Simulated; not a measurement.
# Ca3SnO: the cost of one run

Computed with an electronic-structure code (DFT PBE, scalar-relativistic, plane waves, PAW, unless a step's input says otherwise).

### Step 1. Starting point

Symmetry: P4/mmm, No. 123, tetragonal system. The conventional cell has a = 4.386 Å, b = 4.386 Å, c = 5.837 Å, α = 90.00°, β = 90.00°, γ = 90.00°. Ca (site symmetry mmm) has 2 O at 2.19 Å as nearest neighbours. Ca (site symmetry 4/mmm) is surrounded by 2 O at 2.92 Å and 4 Sn at 3.10 Å. Sn (site symmetry 4/mmm) has 4 Ca at 3.10 Å as nearest neighbours. Around O (site symmetry 4/mmm) lie 6 Ca at 2.19 to 2.92 Å.

Structure file:

```cif
data_structure
_symmetry_space_group_name_H-M 'P4/mmm'
_symmetry_Int_Tables_number 123
_cell_length_a 4.3865
_cell_length_b 4.3865
_cell_length_c 5.8372
_cell_angle_alpha 90.000
_cell_angle_beta 90.000
_cell_angle_gamma 90.000
_cell_volume 112.31
loop_
_atom_site_label
_atom_site_type_symbol
_atom_site_symmetry_multiplicity
_atom_site_Wyckoff_symbol
_atom_site_fract_x
_atom_site_fract_y
_atom_site_fract_z
_atom_site_occupancy
Ca1 Ca 2 f 0.50000 0.00000 0.00000 1
Ca2 Ca 1 b 0.00000 0.00000 0.50000 1
Sn1 Sn 1 d 0.50000 0.50000 0.50000 1
O1 O 1 a 0.00000 0.00000 0.00000 1
```

Recipe of the guess: random cell by space group and Wyckoff sites (P4/mmm, No. 123). Lengths come from tabulated atomic sizes and are only a guess.

### Step 2. A first look at the guess

input.yaml reads:

```yaml
crystal:
  lattice:
    - [4.3864585, 0.0, 0.0]
    - [0.0, 4.3864585, 0.0]
    - [0.0, 0.0, 5.83719194]
  atoms:
    - { symbol: Ca, position: [0.5, 0.0, 0.0] }
    - { symbol: Ca, position: [0.0, 0.5, 0.0] }
    - { symbol: Ca, position: [0.0, 0.0, 0.5] }
    - { symbol: Sn, position: [0.5, 0.5, 0.5] }
    - { symbol: O, position: [0.0, 0.0, 0.0] }
basis:
  ecutwfc: 420
kpoints:
  mp_grid: { grid: [4, 4, 4] }
hamiltonian:
  xc: pbe
scf:
  occupations: { method: gaussian, width: 0.1 }
  lower_state_search: "off"
output:
  forces: true
  stress: true
  eigenvalues: true
```

Started as:

```console
$ dft run input.yaml --threads 1 --pin off --max-ram 2560MiB --backend cpu --events-out ev --progress --plain --runs-dir out
```

What time and memory should one allow on 1 thread of Arm Neoverse V2, shared host?

About 4.1 s, with a peak of 0.36 GiB.
